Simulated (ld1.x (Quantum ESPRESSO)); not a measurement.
**Pseudopotential generation for Yb: PAW, PBE**

Aim: build the potential from the settings below, then test how well it stands in for the atom: other configurations, scattering, ghost states and the plane-wave cutoff that it needs.

Method: ld1.x (Quantum ESPRESSO) 7.5, PBE, scalar-relativistic.

### 1 Settings

Typed settings, in words:

| Quantity | Value |
| --- | --- |
| element | ytterbium (Yb, Z = 70) |
| type | PAW |
| frozen core | [Kr] 4d10 |
| valence charge | 24 |
| reference configuration | 4f14 5s2 5p6 5d0 6s1 6p0 (charge +1) |
| partial waves | 5s (bound): rcut 1.60, rcutus 1.75 bohr; 6s (bound): rcut 1.60, rcutus 1.75 bohr; 5p (bound): rcut 1.90, rcutus 2.40 bohr; 6p (bound, empty): rcut 1.90, rcutus 2.40 bohr; 5d (bound, empty): rcut 2.30, rcutus 3.20 bohr; 5d channel at 1.9 Ry: rcut 2.30, rcutus 3.20 bohr; 4f (bound): rcut 0.75, rcutus 0.85 bohr; 4f channel at 2 Ry: rcut 0.75, rcutus 0.85 bohr |
| local potential | all-electron potential smoothed inside 1.60 bohr (lloc = -1) |
| core correction | a·sin(br)/r model core inside 0.50 bohr |
| augmentation charge | PSQ, inside the norm-conserving radii |

The outer shells as boxes (Hund's rule for the drawing; the calculation is spin-unpolarised):

```
[Kr] core
4d [↑↓][↑↓][↑↓][↑↓][↑↓]
4f [↑↓][↑↓][↑↓][↑↓][↑↓][↑↓][↑↓]
5s [↑↓]
5p [↑↓][↑↓][↑↓]
5d [  ][  ][  ][  ][  ]
6s [↑ ]
6p [  ][  ][  ]
```

An earlier all-electron run gives the scale for the radii.

All-electron outer shells of the reference configuration (PBE, scalar-relativistic, ld1.x):

```
shell  level (eV)  outermost node (bohr)  outermost maximum (bohr)
   4p     -344.95                   0.26                      0.48
   4d     -184.64                   0.24                      0.49
   5s      -61.73                   0.58                      1.07
   5p      -34.22                   0.62                      1.24
   4f       -9.74                      –                      0.49
   6s       -9.28                   1.46                      3.05
   5d       -6.46                   0.70                      1.97
   6p       -5.53                   1.78                      4.06
```

### 2 Generation

Yb.in reads:

```
 &input
   title='Yb', zed=70., rel=1, dft='PBE', iswitch=3,
   config='[Xe] 4f14 5d0 6s1 6p0',
   nld=4, rlderiv=3.50, eminld=-7.0, emaxld=5.0, deld=0.02
 /
 &inputp
   pseudotype=3, lpaw=.true., tm=.true., lloc=-1, rcloc=1.60,
   nlcc=.true., rcore=0.50,
   which_augfun='PSQ', rmatch_augfun_nc=.true.,
   file_pseudopw='Yb.UPF', file_wfcaegen='ae.wfc', file_wfcncgen='nc.wfc', file_beta='beta', file_chi='chi', file_wfcusgen='us.wfc'
 /
8
5S  1  0   2.00   0.00  1.60  1.75  0.0
6S  2  0   1.00   0.00  1.60  1.75  0.0
5P  2  1   6.00   0.00  1.90  2.40  0.0
6P  3  1   0.00   0.00  1.90  2.40  0.0
5D  3  2   0.00   0.00  2.30  3.20  0.0
5D  3  2   0.00   1.90  2.30  3.20  0.0
4F  4  3  14.00   0.00  0.75  0.85  0.0
4F  4  3   0.00   2.00  0.75  0.85  0.0
 &test
   configts(1)='4f14 5s2 5p6 5d0 6s1 6p0'
 /
```

Started as:

```
$ ld1.x < Yb.in > Yb.out
```

What the program wrote to Yb.out (without the banner and most projector matrices):

```text
     Program LD1 v.7.5
     --------------------------- All-electron run ----------------------------

     Yb
     scalar relativistic calculation

     atomic number is 70.00
     dft =PBE   lsd =0 sic =0 latt =0  beta=0.20 tr2=1.0E-14
     Exchange-correlation= PBE
                           (   1   4   3   4   0   0   0)
     mesh =1269 r(mesh) =  99.63413 a.u. xmin = -7.00 dx = 0.01250
     1 Ry =  13.60569312 eV, c = 137.03599908

     n l     nl                  e(Ry)          e(Ha)          e(eV)
     1 0     1S 1( 2.00)     -4501.9811     -2250.9905    -61252.5730
     2 0     2S 1( 2.00)      -763.1497      -381.5749    -10383.1812
     2 1     2P 1( 6.00)      -672.5834      -336.2917     -9150.9628
     3 0     3S 1( 2.00)      -172.3927       -86.1963     -2345.5219
     3 1     3P 1( 6.00)      -145.0970       -72.5485     -1974.1458
     4 0     4S 1( 2.00)       -34.3105       -17.1553      -466.8186
     4 1     4P 1( 6.00)       -25.3537       -12.6769      -344.9551
     3 2     3D 1(10.00)      -111.8909       -55.9454     -1522.3526
     5 0     5S 1( 2.00)        -4.5371        -2.2686       -61.7305
     5 1     5P 1( 6.00)        -2.5148        -1.2574       -34.2158
     4 2     4D 1(10.00)       -13.5711        -6.7855      -184.6440
     4 3     4F 1(14.00)        -0.7159        -0.3580        -9.7407
     5 2     5D 1( 0.00)        -0.4747        -0.2374        -6.4587
     6 0     6S 1( 1.00)        -0.6817        -0.3408        -9.2744
     6 1     6P 1( 0.00)        -0.4064        -0.2032        -5.5297

     final scf error:  5.1E-15 reached in  43 iterations

     Etot =  -28119.138079 Ry,  -14059.569039 Ha, -382580.363581 eV

     Ekin =   30647.764843 Ry,   15323.882422 Ha,  416984.083362 eV
     Encl =  -69189.645969 Ry,  -34594.822984 Ha, -941373.090342 eV
     Eh   =   11008.011523 Ry,    5504.005762 Ha,  149771.626680 eV
     Exc  =    -585.268476 Ry,    -292.634238 Ha,   -7962.983281 eV

     normalization and overlap integrals

     s(1S/1S) =  1.000000  <r> =   0.0197  <r2> =    0.0005  r(max) =   0.0123
     s(2S/2S) =  1.000000  <r> =   0.0833  <r2> =    0.0082  r(max) =   0.0708
     s(2P/2P) =  1.000000  <r> =   0.0741  <r2> =    0.0067  r(max) =   0.0572
     s(3S/3S) =  1.000000  <r> =   0.2167  <r2> =    0.0537  r(max) =   0.1997
     s(3P/3P) =  1.000000  <r> =   0.2162  <r2> =    0.0542  r(max) =   0.1972
     s(4S/4S) =  1.000000  <r> =   0.4879  <r2> =    0.2688  r(max) =   0.4557
     s(4P/4P) =  1.000000  <r> =   0.5183  <r2> =    0.3057  r(max) =   0.4790
     s(3D/3D) =  1.000000  <r> =   0.1961  <r2> =    0.0451  r(max) =   0.1595
     s(5S/5S) =  1.000000  <r> =   1.2081  <r2> =    1.6460  r(max) =   1.0661
     s(5P/5P) =  1.000000  <r> =   1.4473  <r2> =    2.3921  r(max) =   1.2386
     s(4D/4D) =  1.000000  <r> =   0.5601  <r2> =    0.3644  r(max) =   0.4912
     s(4F/4F) =  1.000000  <r> =   0.7861  <r2> =    0.8607  r(max) =   0.4851
     s(5D/5D) =  1.000000  <r> =   2.8126  <r2> =    9.7017  r(max) =   1.9670
     s(6S/6S) =  1.000000  <r> =   3.5435  <r2> =   14.1724  r(max) =   3.0465
     s(6P/6P) =  1.000000  <r> =   4.6853  <r2> =   24.7785  r(max) =   4.0613

     ------------------------ End of All-electron run ------------------------

     --------------------- Generating PAW atomic setup --------------------

      Generating local potential from pseudized AE potential:
      Matching radius rcloc =   1.6000

      Local pseudo, rcloc= 1.610 Estimated cut-off energy=     9.44 Ry

      Computing core charge for nlcc:

       r > 0.50 : true rho core
       r < 0.50 : rho core = a sin(br)/r    a= 111.31  b=   4.45

      Integrated core pseudo-charge :  22.11
      Wfc-us  5S rcutus= 1.736  Estimated cut-off energy=    17.69 Ry
      Wfc-us  6S rcutus= 1.736  Estimated cut-off energy=    34.20 Ry
      Wfc-us  5P rcutus= 2.402  Estimated cut-off energy=    14.85 Ry
      Wfc-us  6P rcutus= 2.402  Estimated cut-off energy=    27.79 Ry
      Wfc-us  5D rcutus= 3.163  Estimated cut-off energy=    11.46 Ry
      Wfc-us  5D rcutus= 3.163  Estimated cut-off energy=    11.24 Ry
      Wfc-us  4F rcutus= 0.841  Estimated cut-off energy=   221.56 Ry
      Wfc-us  4F rcutus= 0.841  Estimated cut-off energy=   241.69 Ry

     Required augmentation: PSQ   radius:    3.200000

     Q pseudized with Bessel functions
     Expected ecutrho=    1189.1100 due to l1=  3   l2=  3

     Estimated PAW energy =-1010.955394 Ryd

     The PAW screened D coefficients
    10.32104     3.69305     0.00000     0.00000     0.00000     0.00000
     0.00000     0.00000
     3.69305     1.31137     0.00000     0.00000     0.00000     0.00000
     0.00000     0.00000
     0.00000     0.00000     0.06600     1.16461     0.00000     0.00000
     0.00000     0.00000
     0.00000     0.00000     1.16461     0.77011     0.00000     0.00000
     0.00000     0.00000
     0.00000     0.00000     0.00000     0.00000    -0.10875    -0.00906
     0.00000     0.00000
     0.00000     0.00000     0.00000     0.00000    -0.00906     0.30950
     0.00000     0.00000
     0.00000     0.00000     0.00000     0.00000     0.00000     0.00000
   -12.66930    -7.29140
     0.00000     0.00000     0.00000     0.00000     0.00000     0.00000
    -7.29140    -4.27839

     The PAW descreened D coefficients (US)
     0.32391    -0.24092     0.00000     0.00000     0.00000     0.00000
     0.00000     0.00000
    -0.24092    -0.05595     0.00000     0.00000     0.00000     0.00000
     0.00000     0.00000
     0.00000     0.00000     1.84969     0.09950     0.00000     0.00000
     0.00000     0.00000
     0.00000     0.00000     0.09950   -12.57136     0.00000     0.00000
     0.00000     0.00000
     0.00000     0.00000     0.00000     0.00000     0.37856     1.06249
     0.00000     0.00000
     0.00000     0.00000     0.00000     0.00000     1.06249     2.12866
     0.00000     0.00000
     0.00000     0.00000     0.00000     0.00000     0.00000     0.00000
    -4.92084    -6.42165
     0.00000     0.00000     0.00000     0.00000     0.00000     0.00000
    -6.42165    -1.39097

     ------------------- End of pseudopotential generation -------------------

     [... the all-electron block is printed once more ...]


     Computing logarithmic derivative in   3.51758
     Computing logarithmic derivative in   3.51758
     Computing the partial wave expansion
     R is outside the sphere for l=    0 j= 0.00
     R is outside the sphere for l=    0 j= 0.00
     R is outside the sphere for l=    1 j= 0.00
     R is outside the sphere for l=    1 j= 0.00
     R is outside the sphere for l=    2 j= 0.00
     R is outside the sphere for l=    2 j= 0.00
     R is outside the sphere for l=    3 j= 0.00
     R is outside the sphere for l=    3 j= 0.00

     ---------------------- Testing the pseudopotential ----------------------

     Yb
     scalar relativistic calculation

     atomic number is 70.00   valence charge is 24.00
     dft = SLA  PW   PBX  PBC   lsd =0 sic =0 latt =0  beta=0.20 tr2=1.0E-14
     mesh =1269 r(mesh) =  99.63413 xmin = -7.00 dx = 0.01250

     n l     nl             e AE (Ry)        e PS (Ry)    De AE-PS (Ry)
     4 3     4F   1(14.00)       -0.71593       -0.71602        0.00009
     1 0     5S   1( 2.00)       -4.53711       -4.53717        0.00006
     2 1     5P   1( 6.00)       -2.51482       -2.51487        0.00006
     3 2     5D   1( 0.00)       -0.47471       -0.47474        0.00004
     2 0     6S   1( 1.00)       -0.68165       -0.68168        0.00002
     3 1     6P   1( 0.00)       -0.40642       -0.40644        0.00002

     eps = 2.5E-15  iter = 11

     Etot =  -28119.138079 Ry,  -14059.569039 Ha, -382580.363581 eV
     Etotps = -1010.955408 Ry,    -505.477704 Ha,  -13754.749036 eV

     Ekin =     891.991041 Ry,     445.995521 Ha,   12136.156374 eV
     Encl =   -1785.732671 Ry,    -892.866336 Ha,  -24296.130722 eV
     Ehrt =     468.054532 Ry,     234.027266 Ha,    6368.206323 eV
     Ecxc =    -585.268309 Ry,    -292.634155 Ha,   -7962.981012 eV
     (Ecc =     -82.350349 Ry,     -41.175175 Ha,   -1120.433581 eV)

     ---------------------- End of pseudopotential test ----------------------
```

Wall time 2 s (1 thread of Neoverse-V2, shared host). This counts the later configuration tests of the new file too.

All-electron and pseudo partial waves u(r) = r·R(r), from the program's wave files:

| r (bohr) | 5d AE | 5d PS |
| --- | --- | --- |
| 0.160 | 0.1247 | 0.0009 |
| 0.320 | -0.1640 | 0.0068 |
| 0.480 | -0.2160 | 0.0223 |
| 0.640 | -0.0720 | 0.0501 |
| 0.800 | 0.1124 | 0.0915 |
| 0.960 | 0.2735 | 0.1457 |
| 1.120 | 0.3968 | 0.2099 |
| 1.280 | 0.4843 | 0.2801 |
| 1.440 | 0.5427 | 0.3511 |
| 1.600 | 0.5786 | 0.4177 |
| 1.760 | 0.5979 | 0.4754 |
| 1.920 | 0.6048 | 0.5206 |
| 2.080 | 0.6029 | 0.5514 |
| 2.240 | 0.5947 | 0.5675 |
| 2.400 | 0.5820 | 0.5705 |
| 2.560 | 0.5660 | 0.5628 |
| 2.720 | 0.5478 | 0.5476 |
| 2.880 | 0.5280 | 0.5283 |
| 3.040 | 0.5072 | 0.5072 |
| 3.200 | 0.4857 | 0.4857 |
| 3.360 | 0.4638 | 0.4638 |
| 3.520 | 0.4417 | 0.4417 |
| 3.680 | 0.4197 | 0.4197 |
| 3.840 | 0.3978 | 0.3978 |
| 4.000 | 0.3762 | 0.3762 |
| 4.160 | 0.3551 | 0.3551 |

### 3 Testing the new file in other configurations

Yb.test.in reads:

```
 &input
   title='Yb', zed=70., rel=1, dft='PBE', iswitch=2,
   config='[Xe] 4f14 5d0 6s1 6p0'
 /
 &test
   file_pseudo='Yb.UPF', nconf=8,
   configts(1)='4f14 5s2 5p6 5d0 6s1 6p0',
   configts(2)='4f14 5s2 5p6 5d0 6s2 6p0',
   configts(3)='4f14 5s2 5p6 5d0 6s0 6p0',
   configts(4)='4f13 5s2 5p6 5d0 6s0 6p0',
   configts(5)='4f14 5s2 5p6 5d0.5 6s1.5 6p0',
   configts(6)='4f14 5s2 5p6 5d1 6s1 6p0',
   configts(7)='4f14 5s1 5p6 5d0 6s2 6p0',
   configts(8)='4f13 5s2 5p6 5d1 6s2 6p0'
 /
```

Started as:

```
$ ld1.x < Yb.test.in > Yb.test.out
```

Yb.test.out, the pseudopotential blocks:

```text
     ---------------------- Testing the pseudopotential ----------------------

     Yb
     scalar relativistic calculation

     atomic number is 70.00   valence charge is 24.00
     dft =SLA  PW   PBX  PBC   lsd =0 sic =0 latt =0  beta=0.20 tr2=1.0E-14
     mesh =1269 r(mesh) =  99.63413 xmin = -7.00 dx = 0.01250

     n l     nl             e AE (Ry)        e PS (Ry)    De AE-PS (Ry)
     4 3     4F   1(14.00)       -0.71593       -0.71602        0.00009
     1 0     5S   1( 2.00)       -4.53711       -4.53717        0.00006
     2 1     5P   1( 6.00)       -2.51482       -2.51487        0.00006
     3 2     5D   1( 0.00)       -0.47471       -0.47474        0.00004
     2 0     6S   1( 1.00)       -0.68165       -0.68168        0.00002
     3 1     6P   1( 0.00)       -0.40642       -0.40644        0.00002

     eps = 2.0E-15  iter = 11

     Etot =  -28119.138079 Ry,  -14059.569039 Ha, -382580.363581 eV
     Etotps = -1010.955407 Ry,    -505.477704 Ha,  -13754.749035 eV

     Ekin =     891.991041 Ry,     445.995521 Ha,   12136.156376 eV
     Encl =   -1785.732671 Ry,    -892.866336 Ha,  -24296.130722 eV
     Ehrt =     468.054532 Ry,     234.027266 Ha,    6368.206323 eV
     Ecxc =    -585.268309 Ry,    -292.634155 Ha,   -7962.981012 eV
     (Ecc =     -82.350349 Ry,     -41.175175 Ha,   -1120.433581 eV)

     ---------------------- End of pseudopotential test ----------------------

     ---------------------- Testing the pseudopotential ----------------------

     Yb
     [...]
     n l     nl             e AE (Ry)        e PS (Ry)    De AE-PS (Ry)
     4 3     4F   1(14.00)       -0.22136       -0.21904       -0.00232
     1 0     5S   1( 2.00)       -4.03678       -4.03787        0.00109
     2 1     5P   1( 6.00)       -2.01541       -2.01644        0.00103
     3 2     5D   1( 0.00)       -0.04894       -0.04937        0.00044
     2 0     6S   1( 2.00)       -0.28800       -0.28819        0.00019
     3 1     6P   1( 0.00)       -0.08127       -0.08212        0.00085

     eps = 3.9E-15  iter = 19

     Etot =  -28119.618122 Ry,  -14059.809061 Ha, -382586.894904 eV
     Etotps = -1011.435773 Ry,    -505.717886 Ha,  -13761.284735 eV
     dEtot_ae =      -0.480043 Ry
     dEtot_ps =      -0.480365 Ry,   Delta E=       0.000322 Ry

     [...]
     ---------------------- End of pseudopotential test ----------------------

     ---------------------- Testing the pseudopotential ----------------------

     Yb
     [...]
     n l     nl             e AE (Ry)        e PS (Ry)    De AE-PS (Ry)
     4 3     4F   1(14.00)       -1.29606       -1.29874        0.00267
     1 0     5S   1( 2.00)       -5.12455       -5.12375       -0.00080
     2 1     5P   1( 6.00)       -3.09810       -3.09730       -0.00080
     3 2     5D   1( 0.00)       -0.98342       -0.98301       -0.00040
     2 0     6S   1( 0.00)       -1.12126       -1.12115       -0.00011
     3 1     6P   1( 0.00)       -0.76823       -0.76547       -0.00276

     eps = 6.9E-16  iter = 19

     Etot =  -28118.238053 Ry,  -14059.119027 Ha, -382568.118113 eV
     Etotps = -1010.055037 Ry,    -505.027518 Ha,  -13742.498865 eV
     dEtot_ae =       0.900025 Ry
     dEtot_ps =       0.900371 Ry,   Delta E=      -0.000346 Ry

     [...]
     ---------------------- End of pseudopotential test ----------------------
```

5 tests gave no usable energy difference (4f13 5s2 5p6 5d0 6s0 6p0; 4f14 5s2 5p6 5d0.5 6s1.5 6p0; 4f14 5s2 5p6 5d1 6s1 6p0; 4f14 5s1 5p6 5d0 6s2 6p0; others); the test run stopped with "negative rho".

Energies count from the reference configuration 4f14 5s2 5p6 5d0 6s1 6p0; the error is all-electron less pseudo.

| valence configuration | charge | ΔE all-electron (eV) | error AE − PS (meV) |
| --- | --- | --- | --- |
| 4f14 5s2 5p6 5d0 6s2 6p0 | 0 | -6.531 | +4.4 |
| 4f14 5s2 5p6 5d0 6s0 6p0 | +2 | 12.245 | -4.7 |

### 4 Does it scatter like the atom?

Taken from the files of the generation run. The phase is arctan(r·u′/u) with u = r·R, unwrapped, with energies in Ry. A pole is an energy at which the radial function vanishes at the test radius. The pseudo phase is shifted by a multiple of π to meet the all-electron one at the reference energy. Levels narrower than the energy grid can be missing from the poles. Left out: p, where the overlap operator is not positive , so their phases aren't trusted. The last column is the largest difference on the grid between −1 and +1 Ry.

| channel | radius (bohr) | reference (Ry) | poles AE | poles PS | window around the reference with phases within 0.05 rad (Ry) | largest difference near zero (rad) |
| --- | --- | --- | --- | --- | --- | --- |
| s | 3.52 | -0.68 | -4.53, 0.36 | -4.53, 0.36, 4.07 | -4.5 to 1.9 | 0.002 |
| d | 3.52 | -0.47 | -0.13, 3.19 | -0.13, 3.12 | below 4.1 | 0.010 |
| f | 3.52 | -0.72 | -0.70, 2.04 | -0.70, 2.04 | the whole range | 0.000 |

Phases (rad) along the scan:

| E (Ry) | d AE | d PS | f AE | f PS |
| --- | --- | --- | --- | --- |
| -7.00 | 1.460 | 1.460 | 1.464 | 1.464 |
| -6.48 | 1.455 | 1.455 | 1.460 | 1.460 |
| -5.96 | 1.450 | 1.450 | 1.456 | 1.456 |
| -5.44 | 1.444 | 1.443 | 1.450 | 1.450 |
| -4.92 | 1.436 | 1.436 | 1.444 | 1.444 |
| -4.40 | 1.428 | 1.427 | 1.437 | 1.437 |
| -3.88 | 1.417 | 1.417 | 1.429 | 1.429 |
| -3.36 | 1.404 | 1.403 | 1.419 | 1.419 |
| -2.84 | 1.386 | 1.385 | 1.406 | 1.406 |
| -2.32 | 1.361 | 1.360 | 1.390 | 1.390 |
| -1.80 | 1.321 | 1.319 | 1.368 | 1.368 |
| -1.28 | 1.238 | 1.236 | 1.334 | 1.334 |
| -0.76 | 0.864 | 0.861 | 1.207 | 1.207 |
| -0.24 | -1.470 | -1.471 | -1.940 | -1.940 |
| 0.28 | -1.768 | -1.771 | -2.219 | -2.219 |
| 0.80 | -2.067 | -2.077 | -3.604 | -3.604 |
| 1.32 | -3.493 | -3.511 | -4.471 | -4.471 |
| 1.84 | -4.410 | -4.410 | -4.668 | -4.668 |
| 2.36 | -4.595 | -4.596 | -4.774 | -4.774 |
| 2.88 | -4.678 | -4.683 | -4.888 | -4.888 |
| 3.40 | -4.734 | -4.746 | -5.171 | -5.171 |
| 3.92 | -4.785 | -4.818 | -6.974 | -6.971 |
| 4.44 | -4.850 | -4.968 | -7.619 | -7.618 |
| 4.96 | -4.972 | -6.295 | -7.750 | -7.750 |

### 5 Cutoff and ghost test in a Bessel basis

This step uses the generator's waves and projectors in a separate script. Basis: spherical Bessel functions vanishing at 20 bohr, q² up to the cutoff; potential fixed at the reference.

No cutoffs are read. The overlap operator is not positive in p (lowest eigenvalue -0.265), so the test is not defined there. The ghost test is not conclusive.

### 6 Outcome

| quantity | value |
| --- | --- |
| cutoffs | not determined |
| bound ghosts | not determined |
| largest test error (AE − PS) | -4.7 meV, for 4f14 5s2 5p6 5d0 6s0 6p0 (5 tests unsolved) |
| largest phase difference near zero energy, channels read | 0.010 rad |
| lowest eigenvalue of the overlap (Bessel basis) | -0.265 (p) |
| density cutoff estimated by the generator | 1189 Ry |

The overlap operator is not positive definite in p, so a plane-wave run would break down once the basis is large enough. By total energies transferability is very good where solved: the largest error is 4.7 meV on 12.2 eV, for 4f14 5s2 5p6 5d0 6s0 6p0. The test run broke off, so later configurations gave nothing; the verdict rests on few tests. No cutoffs are read. Ghosts could not be judged. Near zero energy the phases of the channels with partial waves that could be evaluated agree within 0.010 rad. All of this concerns the isolated atom, not yet a solid.
